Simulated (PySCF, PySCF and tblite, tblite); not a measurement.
# C9H14O: conformers and averaged spectra, part 2 of 2

PySCF and tblite. Atoms count from 0. The steps go on from the part before.

### 7 Shieldings, conformer 2: wB97X-D/pcSseg-1 in chloroform

What the job is given:

```
{"job": {"xc": "wB97X-D", "basis": "pcSseg-1", "solvent": "chloroform", "kind": "nmr", "pop": false}, "charge": 0, "multiplicity": 1}
C      2.943497     0.190631     0.695435
C      1.656914     0.770775     0.120405
C      0.683106    -0.331889    -0.304871
C     -0.044340    -0.990136     0.859166
O      0.429191    -1.362735     1.898803
C     -1.503496    -1.025999     0.456204
C     -1.970682     0.432007     0.650986
C     -1.312378     1.174415    -0.527847
C     -0.488039     0.077887    -1.212966
C     -1.415612    -1.130096    -1.065278
H      2.714589    -0.454015     1.539495
H      3.600021     0.988370     1.035272
H      3.472245    -0.393744    -0.055216
H      1.886555     1.391382    -0.750016
H      1.189781     1.405279     0.875600
H      1.261234    -1.113962    -0.811715
H     -2.101479    -1.761139     0.989040
H     -1.658085     0.822199     1.619366
H     -3.058151     0.485303     0.601656
H     -0.698530     2.012271    -0.205400
H     -2.065489     1.559247    -1.216271
H     -0.182356     0.328569    -2.227877
H     -2.379598    -0.990298    -1.551551
H     -0.970633    -2.064557    -1.404862
```

Standard output:

```text
coarse grid: 19544 points
cycle   1  E = -426.2158620163  dE =  2.085e+00  |g| = 8.130e-01  |ddm| = 4.342e+00
cycle   2  E = -426.1063857899  dE =  1.095e-01  |g| = 1.186e+00  |ddm| = 1.584e+00
cycle   3  E = -426.3486538015  dE = -2.423e-01  |g| = 7.653e-02  |ddm| = 9.738e-01
cycle   4  E = -426.3498612472  dE = -1.207e-03  |g| = 4.371e-02  |ddm| = 1.012e-01
cycle   5  E = -426.3503186136  dE = -4.574e-04  |g| = 6.236e-03  |ddm| = 4.660e-02
cycle   6  E = -426.3503304400  dE = -1.183e-05  |g| = 2.452e-03  |ddm| = 1.083e-02
cycle   7  E = -426.3503324359  dE = -1.996e-06  |g| = 8.181e-04  |ddm| = 4.598e-03
final grid: 187288 points
cycle   8  E = -426.4260004859  dE = -3.955e-04  |g| = 5.854e-03  |ddm| = 7.616e-02
cycle   9  E = -426.4260068565  dE = -6.371e-06  |g| = 4.515e-03  |ddm| = 1.525e-02
cycle  10  E = -426.4260109926  dE = -4.136e-06  |g| = 1.204e-03  |ddm| = 4.491e-03
cycle  11  E = -426.4260112295  dE = -2.369e-07  |g| = 8.126e-04  |ddm| = 1.645e-03
cycle  12  E = -426.4260113459  dE = -1.163e-07  |g| = 8.167e-05  |ddm| = 7.555e-04
cycle  13  E = -426.4260113482  dE = -2.371e-09  |g| = 3.138e-05  |ddm| = 1.809e-04
cycle  14  E = -426.4260113486  dE = -3.387e-10  |g| = 1.032e-05  |ddm| = 6.664e-05
converged SCF energy = -426.4260113486

GIAO shielding tensors (ppm)
atom      isotropic    diamagn.    paramagn.     s11        s22        s33       span
  0 C      171.080     245.001     -73.921    158.342    167.941    186.957     28.615
  1 C      160.609     245.203     -84.594    149.014    161.244    171.570     22.555
  2 C      130.875     254.025    -123.150    108.502    139.234    144.889     36.387
  3 C      -45.325     248.906    -294.231   -118.163   -100.906     83.095    201.258
  4 O     -238.272     401.709    -639.981   -747.236   -341.882    374.302   1121.538
  5 C      131.837     254.499    -122.661    116.950    132.889    145.673     28.723
  6 C      159.494     249.495     -90.001    139.756    161.552    177.173     37.417
  7 C      162.209     248.049     -85.841    147.440    162.926    176.261     28.821
  8 C      143.451     245.769    -102.319    132.690    138.665    158.997     26.307
  9 C      148.443     252.530    -104.086    138.456    144.461    162.414     23.957
 10 H       29.859      29.930      -0.071     23.664     30.203     35.709     12.046
 11 H       30.717      27.122       3.595     25.878     27.723     38.550     12.672
 12 H       30.900      28.829       2.071     26.617     28.881     37.201     10.584
 13 H       30.431      31.150      -0.719     24.267     31.095     35.929     11.661
 14 H       30.500      31.646      -1.146     25.088     32.694     33.718      8.630
 15 H       30.097      33.994      -3.897     24.882     30.410     34.998     10.116
 16 H       29.427      32.435      -3.008     26.125     26.527     35.630      9.506
 17 H       30.409      30.567      -0.158     26.925     27.100     37.203     10.277
 18 H       29.857      30.161      -0.304     24.695     27.174     37.702     13.008
 19 H       30.155      31.306      -1.151     25.471     29.031     35.962     10.491
 20 H       30.168      30.657      -0.490     25.173     27.202     38.128     12.954
 21 H       29.473      32.439      -2.965     25.476     26.750     36.193     10.717
 22 H       30.331      32.369      -2.038     26.071     27.206     37.716     11.646
 23 H       30.198      32.080      -1.883     26.077     27.076     37.439     11.362
```

Run time: 83 s. Hardware: 1 thread of Arm Neoverse V1, shared host; peak memory 1.4 GiB.

In short: HOMO -8.73 eV, LUMO 1.54 eV; dipole 3.85 D.

### 8 Single-point energy, conformer 2: PBE0/def2-SVP in chloroform

The job, as its differences from that of step 7:

```diff
@@ -1,2 +1,2 @@
-{"job": {"xc": "wB97X-D", "basis": "pcSseg-1", "solvent": "chloroform", "kind": "nmr", "pop": false}, "charge": 0, "multiplicity": 1}
+{"job": {"xc": "PBE0", "basis": "def2-SVP", "solvent": "chloroform", "kind": "sp"}, "charge": 0, "multiplicity": 1}
 C      2.943497     0.190631     0.695435
```

Standard output:

```text
coarse grid: 19544 points
cycle   1  E = -425.6117715402  dE =  1.470e+00  |g| = 7.761e-01  |ddm| = 5.191e+00
cycle   2  E = -425.3671418754  dE =  2.446e-01  |g| = 1.380e+00  |ddm| = 2.865e+00
cycle   3  E = -425.7340003824  dE = -3.669e-01  |g| = 1.813e-01  |ddm| = 2.092e+00
cycle   4  E = -425.7414384720  dE = -7.438e-03  |g| = 5.354e-02  |ddm| = 2.866e-01
cycle   5  E = -425.7420852526  dE = -6.468e-04  |g| = 1.012e-02  |ddm| = 9.090e-02
cycle   6  E = -425.7421060039  dE = -2.075e-05  |g| = 3.753e-03  |ddm| = 1.805e-02
cycle   7  E = -425.7421093566  dE = -3.353e-06  |g| = 7.017e-04  |ddm| = 5.091e-03
final grid: 187288 points
cycle   8  E = -425.8135382940  dE = -5.117e-05  |g| = 1.384e-02  |ddm| = 6.783e-02
cycle   9  E = -425.8134553497  dE =  8.294e-05  |g| = 2.459e-02  |ddm| = 4.431e-02
cycle  10  E = -425.8135804735  dE = -1.251e-04  |g| = 2.736e-03  |ddm| = 3.093e-02
cycle  11  E = -425.8135821117  dE = -1.638e-06  |g| = 2.267e-04  |ddm| = 2.856e-03
cycle  12  E = -425.8135821219  dE = -1.027e-08  |g| = 8.310e-05  |ddm| = 5.198e-04
cycle  13  E = -425.8135821234  dE = -1.412e-09  |g| = 2.960e-05  |ddm| = 1.562e-04
cycle  14  E = -425.8135821236  dE = -2.232e-10  |g| = 3.157e-06  |ddm| = 3.867e-05
converged SCF energy = -425.8135821236
```

It took 23 s on 1 thread of Arm Neoverse V1, shared host; peak memory 0.91 GiB.

In short: HOMO -6.72 eV, LUMO -0.18 eV; dipole 3.57 D.

### 9 Shieldings, conformer 3: wB97X-D/pcSseg-1 in chloroform

What the job is given:

```
{"job": {"xc": "wB97X-D", "basis": "pcSseg-1", "solvent": "chloroform", "kind": "nmr", "pop": false}, "charge": 0, "multiplicity": 1}
C      2.335012    -0.273929     0.758506
C      1.944308     0.128229    -0.660417
C      0.521989    -0.273040    -1.095280
C     -0.143768    -1.397121    -0.313638
O      0.340967    -2.445566     0.016928
C     -1.551129    -0.914246    -0.031508
C     -1.371768     0.117833     1.101483
C     -0.739440     1.325067     0.382171
C     -0.561519     0.819174    -1.053130
C     -1.831013    -0.015059    -1.234432
H      2.291463    -1.353408     0.871825
H      1.682507     0.174048     1.503175
H      3.353624     0.051174     0.960417
H      2.661876    -0.331288    -1.342730
H      2.038634     1.211426    -0.772393
H      0.581738    -0.633847    -2.129792
H     -2.260840    -1.706442     0.194221
H     -0.741671    -0.275927     1.898599
H     -2.340668     0.370277     1.532293
H      0.200549     1.639062     0.829087
H     -1.414087     2.182114     0.393077
H     -0.399335     1.613173    -1.781190
H     -2.744107     0.566516    -1.118536
H     -1.865056    -0.558455    -2.177888
```

Standard output:

```text
coarse grid: 19544 points
cycle   1  E = -426.2086907242  dE =  2.089e+00  |g| = 8.147e-01  |ddm| = 4.354e+00
cycle   2  E = -426.0978124415  dE =  1.109e-01  |g| = 1.191e+00  |ddm| = 1.647e+00
cycle   3  E = -426.3420467691  dE = -2.442e-01  |g| = 7.775e-02  |ddm| = 1.018e+00
cycle   4  E = -426.3432706133  dE = -1.224e-03  |g| = 4.528e-02  |ddm| = 1.050e-01
cycle   5  E = -426.3437582094  dE = -4.876e-04  |g| = 6.394e-03  |ddm| = 4.819e-02
cycle   6  E = -426.3437708172  dE = -1.261e-05  |g| = 2.407e-03  |ddm| = 1.148e-02
cycle   7  E = -426.3437727904  dE = -1.973e-06  |g| = 8.272e-04  |ddm| = 4.806e-03
final grid: 187288 points
cycle   8  E = -426.4210270157  dE = -3.549e-04  |g| = 5.631e-03  |ddm| = 7.521e-02
cycle   9  E = -426.4210327107  dE = -5.695e-06  |g| = 4.335e-03  |ddm| = 1.432e-02
cycle  10  E = -426.4210366817  dE = -3.971e-06  |g| = 9.699e-04  |ddm| = 4.381e-03
cycle  11  E = -426.4210368368  dE = -1.550e-07  |g| = 7.594e-04  |ddm| = 1.527e-03
cycle  12  E = -426.4210369362  dE = -9.943e-08  |g| = 7.330e-05  |ddm| = 6.955e-04
cycle  13  E = -426.4210369381  dE = -1.905e-09  |g| = 3.156e-05  |ddm| = 1.719e-04
cycle  14  E = -426.4210369385  dE = -3.404e-10  |g| = 8.725e-06  |ddm| = 6.279e-05
converged SCF energy = -426.4210369385

GIAO shielding tensors (ppm)
atom      isotropic    diamagn.    paramagn.     s11        s22        s33       span
  0 C      175.028     247.686     -72.658    162.618    177.906    184.559     21.941
  1 C      164.945     244.470     -79.525    155.589    161.657    177.588     21.999
  2 C      134.325     253.153    -118.828    122.704    132.736    147.533     24.829
  3 C      -42.272     248.241    -290.513   -117.733    -93.771     84.688    202.421
  4 O     -256.953     401.847    -658.800   -789.000   -350.667    368.809   1157.809
  5 C      131.683     253.621    -121.938    116.729    132.239    146.081     29.352
  6 C      160.297     248.440     -88.142    140.382    163.991    176.520     36.138
  7 C      162.344     247.136     -84.792    147.995    162.588    176.447     28.452
  8 C      142.067     247.329    -105.262    129.441    138.150    158.609     29.168
  9 C      148.124     253.324    -105.200    138.068    144.248    162.057     23.989
 10 H       30.142      30.422      -0.280     24.489     30.164     35.773     11.283
 11 H       31.451      31.228       0.224     25.994     32.630     35.730      9.735
 12 H       30.952      27.607       3.346     26.137     27.610     39.110     12.973
 13 H       29.892      29.214       0.678     24.272     28.406     36.999     12.727
 14 H       30.320      30.584      -0.264     25.436     30.174     35.348      9.912
 15 H       29.552      32.344      -2.792     23.809     29.690     35.157     11.348
 16 H       29.436      32.242      -2.806     26.083     26.588     35.637      9.553
 17 H       30.400      30.717      -0.317     26.640     27.805     36.755     10.115
 18 H       29.839      30.204      -0.365     24.704     27.100     37.714     13.010
 19 H       30.093      31.297      -1.205     25.655     28.939     35.684     10.029
 20 H       30.120      30.543      -0.423     25.184     27.031     38.145     12.961
 21 H       29.486      32.213      -2.727     25.532     26.650     36.276     10.745
 22 H       30.371      32.086      -1.714     26.179     27.129     37.806     11.628
 23 H       30.226      32.000      -1.774     26.143     26.938     37.598     11.456
```

Run time: 82 s. Hardware: 1 thread of Arm Neoverse V1, shared host; peak memory 1.4 GiB.

This run: HOMO -8.74 eV, LUMO 1.53 eV; dipole 3.83 D.

### 10 Single-point energy, conformer 3: PBE0/def2-SVP in chloroform

The job, as its differences from that of step 9:

```diff
@@ -1,2 +1,2 @@
-{"job": {"xc": "wB97X-D", "basis": "pcSseg-1", "solvent": "chloroform", "kind": "nmr", "pop": false}, "charge": 0, "multiplicity": 1}
+{"job": {"xc": "PBE0", "basis": "def2-SVP", "solvent": "chloroform", "kind": "sp"}, "charge": 0, "multiplicity": 1}
 C      2.335012    -0.273929     0.758506
```

Standard output:

```text
coarse grid: 19544 points
cycle   1  E = -425.6059880653  dE =  1.471e+00  |g| = 7.773e-01  |ddm| = 5.195e+00
cycle   2  E = -425.3605540719  dE =  2.454e-01  |g| = 1.382e+00  |ddm| = 3.060e+00
cycle   3  E = -425.7283531594  dE = -3.678e-01  |g| = 1.821e-01  |ddm| = 2.254e+00
cycle   4  E = -425.7357692237  dE = -7.416e-03  |g| = 5.629e-02  |ddm| = 2.890e-01
cycle   5  E = -425.7364810488  dE = -7.118e-04  |g| = 1.016e-02  |ddm| = 9.627e-02
cycle   6  E = -425.7365022220  dE = -2.117e-05  |g| = 3.639e-03  |ddm| = 1.845e-02
cycle   7  E = -425.7365053264  dE = -3.104e-06  |g| = 7.413e-04  |ddm| = 5.052e-03
final grid: 187288 points
cycle   8  E = -425.8085712806  dE = -5.637e-05  |g| = 1.339e-02  |ddm| = 7.356e-02
cycle   9  E = -425.8084925307  dE =  7.875e-05  |g| = 2.386e-02  |ddm| = 4.413e-02
cycle  10  E = -425.8086110390  dE = -1.185e-04  |g| = 2.629e-03  |ddm| = 3.125e-02
cycle  11  E = -425.8086125218  dE = -1.483e-06  |g| = 2.990e-04  |ddm| = 2.935e-03
cycle  12  E = -425.8086125405  dE = -1.864e-08  |g| = 8.658e-05  |ddm| = 6.353e-04
cycle  13  E = -425.8086125420  dE = -1.505e-09  |g| = 3.341e-05  |ddm| = 1.670e-04
cycle  14  E = -425.8086125422  dE = -2.827e-10  |g| = 3.615e-06  |ddm| = 4.394e-05
converged SCF energy = -425.8086125422
```

Run time: 23 s. Hardware: 1 thread of Arm Neoverse V1, shared host; peak memory 0.91 GiB.

Key values: HOMO -6.72 eV, LUMO -0.18 eV; dipole 3.56 D.

### 11 Boltzmann average: properties at wB97X-D/pcSseg-1 in chloroform

What the job is given:

```
{"job": {"study": "conf", "smiles": "CC[C@H]1C(=O)[C@H]2CC[C@@H]1C2", "search": {"seed": 8772, "n_embed": 60, "ff_keep": 14, "window": 3.0, "nmax": 6, "temps": [180, 230, 298.15, 330, 400], "t_ref": 298.15, "order": 0.001}, "level": {"nmr": {"xc": "wB97X-D", "basis": "pcSseg-1", "solvent": "chloroform"}, "sp": {"xc": "PBE0", "basis": "def2-SVP", "solvent": "chloroform"}}, "kind": "conf"}, "charge": 0, "multiplicity": 1}
C      2.856478     0.290915    -0.057247
C      1.699558    -0.218554     0.792784
C      0.541334    -0.747830    -0.053189
C     -0.593757    -1.301685     0.797511
O     -0.491841    -2.004518     1.766466
C     -1.861834    -0.729885     0.202442
C     -1.861501     0.734150     0.692837
C     -0.768204     1.396418    -0.167527
C     -0.207035     0.224410    -0.980405
C     -1.482343    -0.572185    -1.268751
H      3.214508    -0.489291    -0.725489
H      3.682004     0.601534     0.578750
H      2.549079     1.143817    -0.657861
H      1.349710     0.576710     1.452802
H      2.041883    -1.036822     1.429734
H      0.924957    -1.577999    -0.659250
H     -2.766088    -1.282335     0.444847
H     -1.647196     0.793157     1.759863
H     -2.837814     1.186296     0.519518
H     -0.007323     1.892374     0.430717
H     -1.197989     2.140746    -0.838828
H      0.369799     0.528802    -1.852015
H     -2.220341    -0.005166    -1.833517
H     -1.297778    -1.523296    -1.766633
```

Standard output:

```text
conformer  sym    E(xTB)   E(DFT)   G(298.15 K)  weight  dipole/D
    1     C1      0.000    0.000    0.000   0.7529    3.605
    2     C1      0.092    0.602    0.665   0.2452    3.572
    3     C1      2.661    3.259    3.563   0.0018    3.556

mean shielding (ppm) by class
class atoms           180 K      230 K   298.15 K      330 K      400 K
  0 C  0            172.502    172.417    172.332    172.303    172.257
  1 C  1            163.291     163.13    162.965    162.906    162.806
  2 C  2            129.302    129.398    129.504    129.546    129.631
  3 C  3            -43.993    -44.073    -44.153    -44.181    -44.227
  4 O  4           -234.921    -235.13   -235.371   -235.476   -235.705
  5 C  5            132.858    132.796    132.731    132.706     132.66
  6 C  6            159.709    159.697    159.684     159.68    159.674
  7 C  7            163.407    163.334    163.258    163.229    163.177
  8 C  8            147.228    146.999    146.756    146.663     146.49
  9 C  9             148.56    148.553    148.545    148.542    148.535
 10 H  10,11,12      30.767     30.751     30.734     30.727     30.717
 11 H  13            30.682     30.667      30.65     30.643      30.63
 12 H  14            30.039     30.067     30.096     30.107     30.127
 13 H  15             29.95     29.959     29.967      29.97     29.974
 14 H  16            29.432     29.432     29.431     29.431     29.431
 15 H  17            30.511     30.505     30.499     30.496     30.492
 16 H  18            29.868     29.867     29.867     29.866     29.866
 17 H  19            30.166     30.165     30.164     30.164     30.163
 18 H  20            30.183     30.182     30.181      30.18     30.179
 19 H  21            29.366     29.372     29.379     29.382     29.386
 20 H  22            30.285     30.288     30.291     30.292     30.294
 21 H  23            30.218     30.216     30.215     30.215     30.214
```

The search (ETKDG and KDG, MMFF94s, GFN2-xTB) embedded 60 structures, kept 3 distinct ones after the force field and 3 after xTB; 3 were carried on (window 3.0 kcal/mol at the search's own energies). Energies: PBE0/def2-SVP in chloroform with D3(BJ).

The conformers at 298 K:

| no. | group | mirror pair | ΔE xTB | ΔE DFT | ΔG | weight (%) | μ (D) | C0–C1–C2–C8 (°) | A, B, C (GHz) |
| --- | --- | --- | --- | --- | --- | --- | --- | --- | --- |
| 1 | C1 | no | 0.00 | 0.00 | 0.00 | 75.3 | 3.60 | -63 | 1.95, 1.27, 1.00 |
| 2 | C1 | no | 0.09 | 0.60 | 0.67 | 24.5 | 3.57 | -165 | 2.20, 1.19, 1.00 |
| 3 | C1 | no | 2.66 | 3.26 | 3.56 | 0.2 | 3.56 | 100 | 1.97, 1.34, 1.15 |

Energies in kcal/mol. ΔG holds xTB vibrations and rotation, symmetry numbers and mirror pairs.

Weights (%) by temperature:

| no. | 180 K | 230 K | 298 K | 330 K | 400 K |
| --- | --- | --- | --- | --- | --- |
| 1 | 86.0 | 80.8 | 75.3 | 73.2 | 69.4 |
| 2 | 14.0 | 19.2 | 24.5 | 26.5 | 29.8 |
| 3 | 0.0 | 0.0 | 0.2 | 0.3 | 0.7 |

How the weights hang on the way they are made:

| scheme | 1 | 2 | 3 | mean μ (D) |
| --- | --- | --- | --- | --- |
| DFT free energy | 75 | 25 | 0 | 3.60 |
| DFT energy, symmetry counted | 73 | 26 | 0 | 3.60 |
| DFT energy alone | 73 | 26 | 0 | 3.60 |
| xTB energy, symmetry counted | 54 | 46 | 1 | 3.59 |
| xTB free energy | 56 | 43 | 0 | 3.59 |
| lowest conformer only | 100 | 0 | 0 | 3.60 |
| equal weights | 33 | 33 | 33 | 3.58 |
| conformers found from three starts alone | 75 | 25 | 0 | 3.60 |

Shifts against references run at the same level (¹³C TMS 187.7, ¹H TMS 31.81 ppm of shielding), by class of atoms, at 298 K:

| atoms | environment | no. 1 | no. 2 | no. 3 | average |
| --- | --- | --- | --- | --- | --- |
| C3 | ketone carbonyl carbon | 231.5 | 233.0 | 230.0 | 231.9 |
| C2 | sp3 CH α to a carbonyl | 58.7 | 56.8 | 53.4 | 58.2 |
| C5 | sp3 CH α to a carbonyl | 54.7 | 55.9 | 56.0 | 55.0 |
| C8 | sp3 CH in a ring | 39.9 | 44.3 | 45.7 | 41.0 |
| C9 | sp3 CH2 in a ring | 39.1 | 39.3 | 39.6 | 39.2 |
| C6 | sp3 CH2 in a ring | 28.0 | 28.2 | 27.4 | 28.0 |
| C1 | sp3 CH2 | 24.0 | 27.1 | 22.8 | 24.8 |
| C7 | sp3 CH2 in a ring | 24.1 | 25.5 | 25.4 | 24.5 |
| C0 | methyl carbon | 15.0 | 16.6 | 12.7 | 15.4 |
| H21 | hydrogen on an sp3 CH in a ring | 2.46 | 2.34 | 2.33 | 2.43 |
| H16 | hydrogen on an sp3 CH α to a carbonyl | 2.38 | 2.39 | 2.38 | 2.38 |
| H18 | hydrogen on an sp3 CH2 in a ring | 1.94 | 1.96 | 1.97 | 1.95 |
| H15 | hydrogen on an sp3 CH α to a carbonyl | 1.89 | 1.72 | 2.26 | 1.85 |
| H14 | hydrogen on an sp3 CH2 | 1.85 | 1.31 | 1.49 | 1.72 |
| H19 | hydrogen on an sp3 CH2 in a ring | 1.64 | 1.66 | 1.72 | 1.65 |
| H20 | hydrogen on an sp3 CH2 in a ring | 1.63 | 1.64 | 1.69 | 1.63 |
| H23 | hydrogen on an sp3 CH2 in a ring | 1.59 | 1.61 | 1.59 | 1.60 |
| H22 | hydrogen on an sp3 CH2 in a ring | 1.54 | 1.48 | 1.44 | 1.52 |
| H17 | hydrogen on an sp3 CH2 in a ring | 1.29 | 1.40 | 1.41 | 1.31 |
| H13 | hydrogen on an sp3 CH2 | 1.09 | 1.38 | 1.92 | 1.16 |
| H10, H11, H12 | hydrogen on a methyl carbon | 1.00 | 1.32 | 0.96 | 1.08 |
| O4 | ketone oxygen | -234.4 (σ) | -238.3 (σ) | -257.0 (σ) | -235.4 (σ) |

Effective distances for nuclear Overhauser effects, ⟨r⁻⁶⟩^(−1/6) over all pairs of two classes (Å): H13···H14 1.76; H17···H18 1.76; H19···H20 1.76; H22···H23 1.78; H13···H19 2.22; H18···H20 2.33; H17···H19 2.38; H16···H18 2.47.

### 12 What came out

This closing draws on all 2 parts.

```
                                            quantity                                                                       value
                                          conformers                         3; the first in weight is no. 1 (C1), 75 % at 298 K
                             root-mean-square dipole                                                                      3.60 D
averaged ¹³C shifts (wB97X-D/pcSseg-1 in chloroform)                   231.9, 58.2, 55.0, 41.0, 39.2, 28.0, 24.8, 24.5, 15.4 ppm
 averaged ¹H shifts (wB97X-D/pcSseg-1 in chloroform)  2.43, 2.38, 1.95, 1.85, 1.72, 1.65, 1.63, 1.60, 1.52, 1.31, 1.16, 1.08 ppm
```

What this shows: At 298 K conformer 1 holds 75 % of the ensemble (86 % at 180 K, 69 % at 400 K). Among conformers over 5 %, H14 differs by 0.54 ppm, while the average moves by 0.09 ppm from 180 to 400 K.
